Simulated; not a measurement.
# B2Ru: the cost of one run

Program: an electronic-structure code. Level of theory: DFT PBE, scalar-relativistic, plane waves, PAW. These are calculated values, not measurements.

## 1. The starting structure

Symmetry: P4mm, No. 99, tetragonal system. Conventional cell: a = 2.763 Å, b = 2.763 Å, c = 4.135 Å, α = 90.00°, β = 90.00°, γ = 90.00°. Around B (site symmetry 2mm) lie 2 Ru at 1.91 Å and 4 B at 1.95 Å. Ru (site symmetry 4mm) is surrounded by 4 B at 1.91 Å.

Structure file:

```xyz
3
Lattice="2.7629 0.0000 0.0000 0.0000 2.7629 0.0000 0.0000 0.0000 4.1352" Properties=species:S:1:pos:R:3 pbc="T T T"
B     1.3815    0.0000    0.3136
B     0.0000    1.3815    0.3136
Ru    0.0000    0.0000    1.6295
```

Recipe of the guess: random cell by space group and Wyckoff sites (P4mm, No. 99). Lengths come from tabulated atomic sizes and are only a guess.

## 2. The guess as it stands, on a coarse mesh

input.yaml reads:

```yaml
crystal:
  lattice:
    - [2.76290102, 0.0, 0.0]
    - [0.0, 2.76290102, 0.0]
    - [0.0, 0.0, 4.13520406]
  atoms:
    - { symbol: B, position: [0.5, 0.0, 0.07583942] }
    - { symbol: B, position: [0.0, 0.5, 0.07583942] }
    - { symbol: Ru, position: [0.0, 0.0, 0.39405763] }
basis:
  ecutwfc: 420
kpoints:
  mp_grid: { grid: [6, 6, 4] }
hamiltonian:
  xc: pbe
scf:
  occupations: { method: gaussian, width: 0.1 }
  lower_state_search: "off"
output:
  forces: true
  stress: true
  eigenvalues: true
```

On the command line:

```
$ dft run input.yaml --threads 1 --pin off --max-ram 2560MiB --backend cpu --events-out ev --progress --plain --runs-dir out
```

Q: Estimate wall time and peak memory on 1 thread of Intel Xeon at 2.50GHz (Skylake/Cascade Lake), shared host.

About 3.4 s, with a peak of 0.31 GiB.
